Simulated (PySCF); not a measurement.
# C2H3LaO2 (La(MeCOO)2+): the cost of one run

Computed with PySCF 2.14.0. Level: TPSS, La lcecp-1-SVP with ECP46, O def2-SVP, C def2-SVP, H def2-SVP; scalar-relativistic core potentials, no spin–orbit coupling.

4 further runs of the same task are left out: 2 for a known fault of the program, 1 that didn't finish, 1 set aside as unsound or not needed.

### Step 1. Where the work starts

8 atoms, charge 2, spin multiplicity 1.

Bond lengths: La1–O2 2.248 Å, La1–O3 2.254 Å, La1–C4 2.690 Å, O2–C4 1.317 Å, O3–C4 1.313 Å, C4–C5 1.467 Å, C5–H6 1.099 Å, C5–H7 1.110 Å, C5–H8 1.110 Å. Angles: O2–La1–O3 58.4°, O2–La1–C4 29.2°, O3–La1–C4 29.1°, La1–O2–C4 94.3°, La1–O3–C4 94.2°, La1–C4–O2 56.4°, La1–C4–O3 56.7°, La1–C4–C5 179.7°, O2–C4–O3 113.1°, O2–C4–C5 123.3°, O3–C4–C5 123.6°, C4–C5–H6 111.2°, C4–C5–H7 108.8°, C4–C5–H8 108.8°, H6–C5–H7 111.3°, H6–C5–H8 111.3°, H7–C5–H8 105.2°.

Coordinates:

```
La    0.0170    0.0000   -0.6331
O     1.0911    0.0000    1.3418
O    -1.1038    0.0000    1.3226
C    -0.0151    0.0000    2.0570
C    -0.0251    0.0000    3.5240
H    -1.0521    0.0000    3.9151
H     0.5440   -0.8815    3.8852
H     0.5440    0.8815    3.8852
```

Formal oxidation states: La +3. Ligands: MeCOO is acetate. The 4f shell is empty and lies in the core potential. An earlier session relaxed this geometry at TPSS, La lcecp-1-SVP with ECP46, O def2-SVP, C def2-SVP, H def2-SVP (singlet, point group Cs).

Its energy there is -259.380969 Eh.

### Step 2. Multiplicity 3 at the relaxed geometry

run.py (the lines that set the calculation) reads:

```python
mol = gto.M(atom='''
La     0.01702     0.00000    -0.63313
O      1.09111     0.00000     1.34179
O     -1.10382     0.00000     1.32258
C     -0.01511     0.00000     2.05695
C     -0.02513     0.00000     3.52397
H     -1.05207     0.00000     3.91510
H      0.54395    -0.88155     3.88519
H      0.54395     0.88155     3.88519''',
    basis={'La': 'lcecp-1-SVP', 'O': 'def2-SVP', 'C': 'def2-SVP', 'H': 'def2-SVP'},
    ecp={'La': 'lcecp-1-SVP'},
    charge=2, spin=2)
mf = dft.UKS(mol, xc='TPSS')
mf.grids.atom_grid = (50, 194)  # f atoms: unpruned, at least (60, 302)
mf = mf.density_fit()  # fitting sets: La AutoAux, O def2-universal-JKFIT, C def2-universal-JKFIT, H def2-universal-JKFIT
mf.conv_tol = 1e-08; mf.max_cycle = 55
mf.kernel(dm0)  # dm0: free metal ions and neutral atoms
```

Command:

```bash
$ OMP_NUM_THREADS=2 python run.py
```

**Question.** How long does this run take on 2 threads of Arm Neoverse N1, shared host?

About 23 s.
